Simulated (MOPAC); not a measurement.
**C3H9BO (SMILES BCCCO), step by step**

Aim: a geometry optimisation (singlet C3H9BO, PM6), then vibrational wavenumbers (singlet C3H9BO, PM6), then the charge distribution (singlet C3H9BO, PM6), then the vertical excitations (singlet C3H9BO, INDO/S(20 orbitals)), then a single-point energy (doublet C3H9BO+, PM6), then a geometry optimisation (doublet C3H9BO+, PM6) of C3H9BO. 

The results are computed with MOPAC 23.2.5.

3 further runs of the same task are left out: 3 set aside as unsound or not needed.

**1. The molecule**

C3H9BO: 14 atoms, total charge 0, spin state singlet. SMILES: `BCCCO`. All atoms were displaced at random from a relaxed shape. The run starts from this shape.

Bond lengths: B1–C2 1.556 Å, C2–C3 1.442 Å, C3–C4 1.587 Å, C4–O5 1.362 Å, B1–H6 1.109 Å, B1–H7 1.270 Å, C2–H8 1.097 Å, C2–H9 1.104 Å, C3–H10 1.137 Å, C3–H11 1.189 Å, C4–H12 1.159 Å, C4–H13 1.016 Å, O5–H14 0.992 Å. Some angles: B1–C2–C3 108.1°, C2–C3–C4 117.0°, C3–C4–O5 110.6°, B1–C2–H8 109.6°, B1–C2–H9 107.8°, C3–C2–H8 106.6°, C3–C2–H9 114.6°, C2–B1–H6 126.1°, C2–B1–H7 120.6°, C2–C3–H10 112.9°.

**2. A structure relaxation at PM6 (run 1)**

File mol.mop:

```
PM6 GNORM=0.05 CYCLES=300 SINGLET THREADS=1 AUX(PRECISION=6)


B     -0.888572 1     0.625907 1     1.924200 1
C     -0.790174 1     0.196457 1     0.431539 1
C      0.584450 1    -0.137938 1     0.151008 1
C      0.922575 1    -0.624725 1    -1.321229 1
O      0.613885 1     0.342895 1    -2.228942 1
H     -0.668039 1    -0.012829 1     2.804092 1
H     -1.353487 1     1.764829 1     2.240654 1
H     -1.373470 1    -0.718986 1     0.273724 1
H     -1.197796 1     1.018008 1    -0.183729 1
H      1.009155 1    -0.907613 1     0.872359 1
H      1.306693 1     0.788284 1     0.338274 1
H      0.276161 1    -1.580773 1    -1.422486 1
H      1.876485 1    -0.956878 1    -1.427092 1
H     -0.365321 1     0.318547 1    -2.384986 1
```

Launch:

```bash
$ mopac mol.mop
```

mol.out:

```text
MOPAC v23.2.5
PM6 CALCULATION RESULTS

 *  PM6        - The PM6 Hamiltonian to be used
 *  SINGLET    - SPIN STATE DEFINED AS A SINGLET
 *  THREADS=1  - MULTI-THREADING NOT USED
 *  CYCLES=    - DO A MAXIMUM OF 300 STEPS
 *  GNORM      - EXIT WHEN GRADIENT NORM DROPS BELOW 0.050
 *  AUX        - OUTPUT AUXILIARY INFORMATION
PM6 GNORM=0.05 CYCLES=300 SINGLET THREADS=1 AUX(PRECISION=6)

   ATOM   CHEMICAL          X               Y               Z
  NUMBER   SYMBOL      (ANGSTROMS)     (ANGSTROMS)     (ANGSTROMS)

     1       B         -0.88857200  *   0.62590700  *   1.92420000  *
     2       C         -0.79017400  *   0.19645700  *   0.43153900  *
     3       C          0.58445000  *  -0.13793800  *   0.15100800  *
     4       C          0.92257500  *  -0.62472500  *  -1.32122900  *
     5       O          0.61388500  *   0.34289500  *  -2.22894200  *
     6       H         -0.66803900  *  -0.01282900  *   2.80409200  *
     7       H         -1.35348700  *   1.76482900  *   2.24065400  *
     8       H         -1.37347000  *  -0.71898600  *   0.27372400  *
     9       H         -1.19779600  *   1.01800800  *  -0.18372900  *
    10       H          1.00915500  *  -0.90761300  *   0.87235900  *
    11       H          1.30669300  *   0.78828400  *   0.33827400  *
    12       H          0.27616100  *  -1.58077300  *  -1.42248600  *
    13       H          1.87648500  *  -0.95687800  *  -1.42709200  *
    14       H         -0.36532100  *   0.31854700  *  -2.38498600  *

          CARTESIAN COORDINATES

    NO.       ATOM           X           Y           Z

     1         B         -0.8886      0.6259      1.9242
     2         C         -0.7902      0.1965      0.4315
     3         C          0.5844     -0.1379      0.1510
     4         C          0.9226     -0.6247     -1.3212
     5         O          0.6139      0.3429     -2.2289
     6         H         -0.6680     -0.0128      2.8041
     7         H         -1.3535      1.7648      2.2407
     8         H         -1.3735     -0.7190      0.2737
     9         H         -1.1978      1.0180     -0.1837
    10         H          1.0092     -0.9076      0.8724
    11         H          1.3067      0.7883      0.3383
    12         H          0.2762     -1.5808     -1.4225
    13         H          1.8765     -0.9569     -1.4271
    14         H         -0.3653      0.3185     -2.3850

           Empirical Formula: C3 H9 O B  =    14 atoms

      MOLECULAR POINT GROUP   :   C1

 SINGLET STATE CALCULATION

      RHF CALCULATION, NO. OF DOUBLY OCCUPIED LEVELS = 15

          Geometry optimization using EF

          DIAGONAL MATRIX USED AS START HESSIAN

 CYCLE:     1 TIME:   0.008 TIME LEFT:  2.00D  GRAD.:   222.162 HEAT: -19.98767
 CYCLE:     2 TIME:   0.008 TIME LEFT:  2.00D  GRAD.:   108.242 HEAT: -32.31536
 CYCLE:     3 TIME:   0.004 TIME LEFT:  2.00D  GRAD.:    70.987 HEAT: -35.59162
 CYCLE:     4 TIME:   0.008 TIME LEFT:  2.00D  GRAD.:    46.316 HEAT: -37.03568
 CYCLE:     5 TIME:   0.004 TIME LEFT:  2.00D  GRAD.:    24.231 HEAT: -37.74554
 CYCLE:     6 TIME:   0.008 TIME LEFT:  2.00D  GRAD.:    17.780 HEAT: -37.99732
 CYCLE:     7 TIME:   0.004 TIME LEFT:  2.00D  GRAD.:    20.952 HEAT: -38.19781
 CYCLE:     8 TIME:   0.004 TIME LEFT:  2.00D  GRAD.:    20.584 HEAT: -38.41290
 CYCLE:     9 TIME:   0.004 TIME LEFT:  2.00D  GRAD.:    18.979 HEAT: -38.54964
 CYCLE:    10 TIME:   0.004 TIME LEFT:  2.00D  GRAD.:     6.557 HEAT: -38.72143
 CYCLE:    11 TIME:   0.004 TIME LEFT:  2.00D  GRAD.:     7.674 HEAT: -38.79256
 CYCLE:    12 TIME:   0.004 TIME LEFT:  2.00D  GRAD.:    10.426 HEAT: -38.87093
 CYCLE:    13 TIME:   0.004 TIME LEFT:  2.00D  GRAD.:    10.505 HEAT: -38.93237
 CYCLE:    14 TIME:   0.004 TIME LEFT:  2.00D  GRAD.:     8.277 HEAT: -39.02681
 CYCLE:    15 TIME:   0.008 TIME LEFT:  2.00D  GRAD.:    10.433 HEAT: -39.11903
 CYCLE:    16 TIME:   0.000 TIME LEFT:  2.00D  GRAD.:     7.062 HEAT: -39.20246
 CYCLE:    17 TIME:   0.004 TIME LEFT:  2.00D  GRAD.:     3.827 HEAT: -39.24737
 CYCLE:    18 TIME:   0.008 TIME LEFT:  2.00D  GRAD.:     4.128 HEAT: -39.27580
 CYCLE:    19 TIME:   0.004 TIME LEFT:  2.00D  GRAD.:     3.634 HEAT: -39.29689
 CYCLE:    20 TIME:   0.004 TIME LEFT:  2.00D  GRAD.:     4.125 HEAT: -39.30990
 CYCLE:    21 TIME:   0.004 TIME LEFT:  2.00D  GRAD.:     2.551 HEAT: -39.32747
 CYCLE:    22 TIME:   0.004 TIME LEFT:  2.00D  GRAD.:     2.453 HEAT: -39.34370
 CYCLE:    23 TIME:   0.004 TIME LEFT:  2.00D  GRAD.:     2.325 HEAT: -39.35558
 CYCLE:    24 TIME:   0.004 TIME LEFT:  2.00D  GRAD.:     2.178 HEAT: -39.36662
 CYCLE:    25 TIME:   0.004 TIME LEFT:  2.00D  GRAD.:     2.345 HEAT: -39.37825
 CYCLE:    26 TIME:   0.004 TIME LEFT:  2.00D  GRAD.:     2.395 HEAT: -39.38950
 CYCLE:    27 TIME:   0.004 TIME LEFT:  2.00D  GRAD.:     2.537 HEAT: -39.40295
 CYCLE:    28 TIME:   0.004 TIME LEFT:  2.00D  GRAD.:     3.185 HEAT: -39.42353
 CYCLE:    29 TIME:   0.004 TIME LEFT:  2.00D  GRAD.:     4.754 HEAT: -39.45911
 CYCLE:    30 TIME:   0.004 TIME LEFT:  2.00D  GRAD.:     7.027 HEAT: -39.50700
 CYCLE:    31 TIME:   0.004 TIME LEFT:  2.00D  GRAD.:    10.548 HEAT: -39.56869
 CYCLE:    32 TIME:   0.004 TIME LEFT:  2.00D  GRAD.:     7.758 HEAT: -39.67804
 CYCLE:    33 TIME:   0.004 TIME LEFT:  2.00D  GRAD.:     9.726 HEAT: -39.80748
 CYCLE:    34 TIME:   0.008 TIME LEFT:  2.00D  GRAD.:    13.135 HEAT: -39.84661
 CYCLE:    35 TIME:   0.004 TIME LEFT:  2.00D  GRAD.:     5.669 HEAT: -39.99869
 CYCLE:    36 TIME:   0.004 TIME LEFT:  2.00D  GRAD.:     6.510 HEAT: -40.09858
 CYCLE:    37 TIME:   0.004 TIME LEFT:  2.00D  GRAD.:     8.183 HEAT: -40.17478
 CYCLE:    38 TIME:   0.004 TIME LEFT:  2.00D  GRAD.:     5.962 HEAT: -40.25044
 CYCLE:    39 TIME:   0.004 TIME LEFT:  2.00D  GRAD.:    11.383 HEAT: -40.29096
 CYCLE:    40 TIME:   0.004 TIME LEFT:  2.00D  GRAD.:     4.646 HEAT: -40.37603
 CYCLE:    41 TIME:   0.004 TIME LEFT:  2.00D  GRAD.:     3.621 HEAT: -40.42036
 CYCLE:    42 TIME:   0.004 TIME LEFT:  2.00D  GRAD.:     6.111 HEAT: -40.47458
 CYCLE:    43 TIME:   0.004 TIME LEFT:  2.00D  GRAD.:     3.483 HEAT: -40.50184
 CYCLE:    44 TIME:   0.004 TIME LEFT:  2.00D  GRAD.:     3.146 HEAT: -40.52576
 CYCLE:    45 TIME:   0.000 TIME LEFT:  2.00D  GRAD.:     2.910 HEAT: -40.54713
 CYCLE:    46 TIME:   0.004 TIME LEFT:  2.00D  GRAD.:     3.799 HEAT: -40.57317
 CYCLE:    47 TIME:   0.004 TIME LEFT:  2.00D  GRAD.:     4.185 HEAT: -40.60629
 CYCLE:    48 TIME:   0.004 TIME LEFT:  2.00D  GRAD.:     3.529 HEAT: -40.63769
 CYCLE:    49 TIME:   0.008 TIME LEFT:  2.00D  GRAD.:     4.613 HEAT: -40.65714
 CYCLE:    50 TIME:   0.000 TIME LEFT:  2.00D  GRAD.:     5.375 HEAT: -40.66092
 CYCLE:    51 TIME:   0.008 TIME LEFT:  2.00D  GRAD.:     2.868 HEAT: -40.68465
 CYCLE:    52 TIME:   0.004 TIME LEFT:  2.00D  GRAD.:     2.343 HEAT: -40.70047
 CYCLE:    53 TIME:   0.004 TIME LEFT:  2.00D  GRAD.:     1.429 HEAT: -40.72321
 CYCLE:    54 TIME:   0.004 TIME LEFT:  2.00D  GRAD.:     1.114 HEAT: -40.72691
 CYCLE:    55 TIME:   0.004 TIME LEFT:  2.00D  GRAD.:     0.665 HEAT: -40.72908
 CYCLE:    56 TIME:   0.004 TIME LEFT:  2.00D  GRAD.:     0.605 HEAT: -40.73025
 CYCLE:    57 TIME:   0.004 TIME LEFT:  2.00D  GRAD.:     0.594 HEAT: -40.73132
 CYCLE:    58 TIME:   0.004 TIME LEFT:  2.00D  GRAD.:     0.607 HEAT: -40.73229
 CYCLE:    59 TIME:   0.004 TIME LEFT:  2.00D  GRAD.:     0.724 HEAT: -40.73334
 CYCLE:    60 TIME:   0.004 TIME LEFT:  2.00D  GRAD.:     0.967 HEAT: -40.73485
 CYCLE:    61 TIME:   0.004 TIME LEFT:  2.00D  GRAD.:     1.371 HEAT: -40.73762
 CYCLE:    62 TIME:   0.008 TIME LEFT:  2.00D  GRAD.:     2.336 HEAT: -40.74448
 CYCLE:    63 TIME:   0.004 TIME LEFT:  2.00D  GRAD.:     2.727 HEAT: -40.75762
 CYCLE:    64 TIME:   0.004 TIME LEFT:  2.00D  GRAD.:     3.110 HEAT: -40.76721
 CYCLE:    65 TIME:   0.004 TIME LEFT:  2.00D  GRAD.:     3.090 HEAT: -40.77153
 CYCLE:    66 TIME:   0.004 TIME LEFT:  2.00D  GRAD.:     1.246 HEAT: -40.77634
 CYCLE:    67 TIME:   0.004 TIME LEFT:  2.00D  GRAD.:     0.899 HEAT: -40.77954
 CYCLE:    68 TIME:   0.004 TIME LEFT:  2.00D  GRAD.:     0.736 HEAT: -40.78162
 CYCLE:    69 TIME:   0.004 TIME LEFT:  2.00D  GRAD.:     0.525 HEAT: -40.78299
 CYCLE:    70 TIME:   0.004 TIME LEFT:  2.00D  GRAD.:     0.252 HEAT: -40.78347
 CYCLE:    71 TIME:   0.004 TIME LEFT:  2.00D  GRAD.:     0.213 HEAT: -40.78361
 CYCLE:    72 TIME:   0.004 TIME LEFT:  2.00D  GRAD.:     0.176 HEAT: -40.78370
 CYCLE:    73 TIME:   0.004 TIME LEFT:  2.00D  GRAD.:     0.160 HEAT: -40.78375
 CYCLE:    74 TIME:   0.004 TIME LEFT:  2.00D  GRAD.:     0.194 HEAT: -40.78380
 CYCLE:    75 TIME:   0.004 TIME LEFT:  2.00D  GRAD.:     0.290 HEAT: -40.78391
 CYCLE:    76 TIME:   0.004 TIME LEFT:  2.00D  GRAD.:     0.464 HEAT: -40.78416
 CYCLE:    77 TIME:   0.004 TIME LEFT:  2.00D  GRAD.:     0.839 HEAT: -40.78482
 CYCLE:    78 TIME:   0.008 TIME LEFT:  2.00D  GRAD.:     1.049 HEAT: -40.78636
 CYCLE:    79 TIME:   0.004 TIME LEFT:  2.00D  GRAD.:     1.744 HEAT: -40.78615
 CYCLE:    80 TIME:   0.004 TIME LEFT:  2.00D  GRAD.:     0.497 HEAT: -40.78962
 CYCLE:    81 TIME:   0.004 TIME LEFT:  2.00D  GRAD.:     0.281 HEAT: -40.78997
 CYCLE:    82 TIME:   0.004 TIME LEFT:  2.00D  GRAD.:     0.185 HEAT: -40.79014
 CYCLE:    83 TIME:   0.004 TIME LEFT:  2.00D  GRAD.:     0.154 HEAT: -40.79020
 CYCLE:    84 TIME:   0.004 TIME LEFT:  2.00D  GRAD.:     0.139 HEAT: -40.79023
 CYCLE:    85 TIME:   0.004 TIME LEFT:  2.00D  GRAD.:     0.121 HEAT: -40.79027
 CYCLE:    86 TIME:   0.004 TIME LEFT:  2.00D  GRAD.:     0.181 HEAT: -40.79015
 CYCLE:    87 TIME:   0.004 TIME LEFT:  2.00D  GRAD.:     0.071 HEAT: -40.79031
 CYCLE:    88 TIME:   0.004 TIME LEFT:  2.00D  GRAD.:     0.063 HEAT: -40.79032
 CYCLE:    89 TIME:   0.004 TIME LEFT:  2.00D  GRAD.:     0.042 HEAT: -40.79031

     GRADIENT =  0.04193 IS LESS THAN CUTOFF =  0.05000

 -------------------------------------------------------------------------------
 PM6 GNORM=0.05 CYCLES=300 SINGLET THREADS=1 AUX(PRECISION=6)

     GEOMETRY OPTIMISED USING EIGENVECTOR FOLLOWING (EF).
     SCF FIELD WAS ACHIEVED

                              PM6 CALCULATION

          FINAL HEAT OF FORMATION =        -40.79031 KCAL/MOL =    -170.66666 KJ/MOL

          COSMO AREA              =        127.08 SQUARE ANGSTROMS
          COSMO VOLUME            =        114.34 CUBIC ANGSTROMS

          GRADIENT NORM           =          0.04193          =       0.01121 PER ATOM
          IONIZATION POTENTIAL    =         10.364100 EV
          HOMO LUMO ENERGIES (EV) =        -10.364 -0.095
          NO. OF FILLED LEVELS    =         15
          MOLECULAR WEIGHT        =         71.9135         POINT GROUP:  C1

          MOLECULAR DIMENSIONS (Angstroms)

            Atom       Atom       Distance
            H    13    H     7     5.79774
            H     6    H    14     3.68973
            H    11    H     8     2.66798

          SCF CALCULATIONS        =         95

          WALL-CLOCK TIME         =      0.395 SECONDS
          COMPUTATION TIME        =      0.260 SECONDS

   ATOM   CHEMICAL          X               Y               Z
  NUMBER   SYMBOL      (ANGSTROMS)     (ANGSTROMS)     (ANGSTROMS)

     1       B         -0.94838957  *   0.70042243  *   1.95318427  *
     2       C         -0.79561185  *   0.15398796  *   0.49506153  *
     3       C          0.64036392  *  -0.16881670  *   0.11947439  *
     4       C          0.77556119  *  -0.71907423  *  -1.30405055  *
     5       O          0.78796405  *   0.33523279  *  -2.27965743  *
     6       H         -0.00299330  *   0.79715998  *   2.65675927  *
     7       H         -2.03046040  *   1.00486605  *   2.32386108  *
     8       H         -1.44996475  *  -0.73610656  *   0.41822202  *
     9       H         -1.24099842  *   0.90272632  *  -0.18568833  *
    10       H          1.06695606  *  -0.90119965  *   0.83416681  *
    11       H          1.27598076  *   0.73735292  *   0.21202170  *
    12       H         -0.03098296  *  -1.42702744  *  -1.56317499  *
    13       H          1.75699282  *  -1.20330784  *  -1.46993917  *
    14       H          0.00143756  *   0.90352246  *  -2.17800863  *

                             CARTESIAN COORDINATES

   1    B       -0.948389572     0.700422430     1.953184269
   2    C       -0.795611848     0.153987962     0.495061527
   3    C        0.640363920    -0.168816697     0.119474393
   4    C        0.775561189    -0.719074226    -1.304050553
   5    O        0.787964054     0.335232795    -2.279657432
   6    H       -0.002993304     0.797159980     2.656759274
   7    H       -2.030460403     1.004866047     2.323861082
   8    H       -1.449964753    -0.736106561     0.418222018
   9    H       -1.240998416     0.902726319    -0.185688332
  10    H        1.066956063    -0.901199654     0.834166809
  11    H        1.275980763     0.737352919     0.212021702
  12    H       -0.030982961    -1.427027439    -1.563174993
  13    H        1.756992816    -1.203307836    -1.469939172
  14    H        0.001437559     0.903522462    -2.178008635

           Empirical Formula: C3 H9 O B  =    14 atoms

      MOLECULAR POINT GROUP   :   C1

                  EIGENVALUES
 -29.90185 -27.29123 -24.10734 -20.96572 -17.83245 -16.75798 -15.82902 -15.15969
 -14.36341 -13.15039 -12.64107 -11.96136 -11.28391 -11.10645 -10.36410  -0.09545
   2.64325   2.81937   3.98894   4.16331   4.94398   5.17552   5.31795   5.58037
   5.80541   5.94863   6.03125   6.28568   6.40902

              NET ATOMIC CHARGES AND DIPOLE CONTRIBUTIONS

  ATOM NO.   TYPE          CHARGE      No. of ELECS.   s-Pop       p-Pop
    1          B           0.049972        2.9500     1.14544     1.80459
    2          C          -0.425928        4.4259     1.09553     3.33040
    3          C          -0.301722        4.3017     1.09180     3.20992
    4          C           0.004643        3.9954     1.10057     2.89479
    5          O          -0.554242        6.5542     1.81985     4.73439
    6          H           0.031581        0.9684     0.96842
    7          H           0.025936        0.9741     0.97406
    8          H           0.161174        0.8388     0.83883
    9          H           0.155399        0.8446     0.84460
   10          H           0.143355        0.8566     0.85664
   11          H           0.154519        0.8455     0.84548
   12          H           0.111603        0.8884     0.88840
   13          H           0.138795        0.8612     0.86121
   14          H           0.304916        0.6951     0.69508
 DIPOLE           X         Y         Z       TOTAL
 POINT-CHG.    -1.072    -0.778     1.924     2.336
 HYBRID        -0.289     0.171    -0.523     0.621
 SUM           -1.361    -0.607     1.402     2.046

          ATOMIC ORBITAL ELECTRON POPULATIONS

     Atom    s        px        py        pz
    1  B   1.14544   0.91402   0.16547   0.72510
    2  C   1.09553   1.03189   1.13925   1.15926
    3  C   1.09180   1.03104   1.14775   1.03113
    4  C   1.10057   1.12415   0.89246   0.87818
    5  O   1.81985   1.58463   1.51895   1.63081
    6  H   0.96842
    7  H   0.97406
    8  H   0.83883
    9  H   0.84460
   10  H   0.85664
   11  H   0.84548
   12  H   0.88840
   13  H   0.86121
   14  H   0.69508

 *                    *
 * JOB ENDED NORMALLY *
 *                    *

 TOTAL JOB TIME:             0.40 SECONDS

 == MOPAC DONE ==
```

Run time: 0.42 s. Hardware: 1 thread of Arm Neoverse N1, shared host.

Steps, from the record of the run:

| step | energy from the first frame kept (eV) | largest force (eV/Å) |
| --- | --- | --- |
| 0 | 0.0000 | 4.9753 |
| 4 | -0.7701 | 0.4720 |
| 8 | -0.8049 | 0.4360 |
| 12 | -0.8215 | 0.2618 |
| 16 | -0.8352 | 0.0702 |
| 20 | -0.8387 | 0.0451 |
| 24 | -0.8409 | 0.0433 |
| 28 | -0.8444 | 0.0691 |
| 32 | -0.8595 | 0.2198 |
| 36 | -0.8754 | 0.2755 |
| 40 | -0.8860 | 0.0815 |
| 44 | -0.8915 | 0.0652 |
| 48 | -0.8963 | 0.0965 |
| 52 | -0.8992 | 0.0316 |
| 56 | -0.8995 | 0.0125 |
| 60 | -0.8998 | 0.0317 |
| 64 | -0.9013 | 0.0927 |
| 68 | -0.9018 | 0.0101 |
| 72 | -0.9018 | 0.0037 |
| 76 | -0.9018 | 0.0247 |
| 80 | -0.9021 | 0.0055 |
| 84 | -0.9021 | 0.0024 |
| 88 | -0.9021 | 0.0011 |

After the run. Bond lengths: B1–C2 1.565 Å, C2–C3 1.519 Å, C3–C4 1.532 Å, C4–O5 1.436 Å, B1–H6 1.182 Å, B1–H7 1.184 Å, C2–H8 1.107 Å, C2–H9 1.106 Å, C3–H10 1.109 Å, C3–H11 1.111 Å, C4–H12 1.104 Å, C4–H13 1.107 Å, O5–H14 0.976 Å. Some angles: B1–C2–C3 113.4°, C2–C3–C4 112.9°, C3–C4–O5 111.6°, B1–C2–H8 106.7°, B1–C2–H9 107.3°, C3–C2–H8 111.8°, C3–C2–H9 111.9°, C2–B1–H6 120.3°, C2–B1–H7 118.1°, C2–C3–H10 110.2°.

**3. Vibrational wavenumbers at PM6 (run 2)**

File job.mop:

```
pm6 thermo singlet force let threads=1 aux(precision=6)
C3H9BO

B     -0.948390 1     0.700422 1     1.953184 1
C     -0.795612 1     0.153988 1     0.495062 1
C      0.640364 1    -0.168817 1     0.119474 1
C      0.775561 1    -0.719074 1    -1.304051 1
O      0.787964 1     0.335233 1    -2.279657 1
H     -0.002993 1     0.797160 1     2.656759 1
H     -2.030460 1     1.004866 1     2.323861 1
H     -1.449965 1    -0.736107 1     0.418222 1
H     -1.240998 1     0.902726 1    -0.185688 1
H      1.066956 1    -0.901200 1     0.834167 1
H      1.275981 1     0.737353 1     0.212022 1
H     -0.030983 1    -1.427027 1    -1.563175 1
H      1.756993 1    -1.203308 1    -1.469939 1
H      0.001438 1     0.903522 1    -2.178009 1
```

Launch:

```bash
$ mopac job.mop
```

job.out (excerpt; [...] marks lines left out):

```text
MOPAC v23.2.5
PM6 CALCULATION RESULTS
[...]
           Empirical Formula: C3 H9 O B  =    14 atoms
      MOLECULAR POINT GROUP   :   C1
[...]
 DIPOLE           X         Y         Z       TOTAL
 POINT-CHG.    -1.626    -0.739     1.505     2.336
 HYBRID         0.399    -0.369    -0.301     0.621
 SUM           -1.227    -1.108     1.205     2.046
          GRADIENT NORM =   0.07744
[...]
          ZERO POINT ENERGY      68.887 KCAL/MOL
[...]
 FREQUENCY            56.02         B  1 -- C  2         +25.5% (945.4%)      0.0%
[...]
 FREQUENCY            71.59         C  4 -- O  5         +16.6% (643.9%)      0.0%
[...]
 FREQUENCY          2726.62         C  4 -- H 13         +63.8% ( 78.8%)     98.0%
[...]
 FREQUENCY          2745.80         C  3 -- H 10         +43.3% ( 64.8%)     96.5%
[...]
 FREQUENCY          2859.33         B  1 -- H  7         +52.5% ( 72.6%)     95.1%
[...]
 FREQUENCY          2954.92         B  1 -- H  6         +51.9% ( 73.5%)     97.7%
[...]
 * JOB ENDED NORMALLY *
[...]
```

Wall time 0.36 s (1 thread of Arm Neoverse N1, shared host).

(Continued in part 2 of 4.)
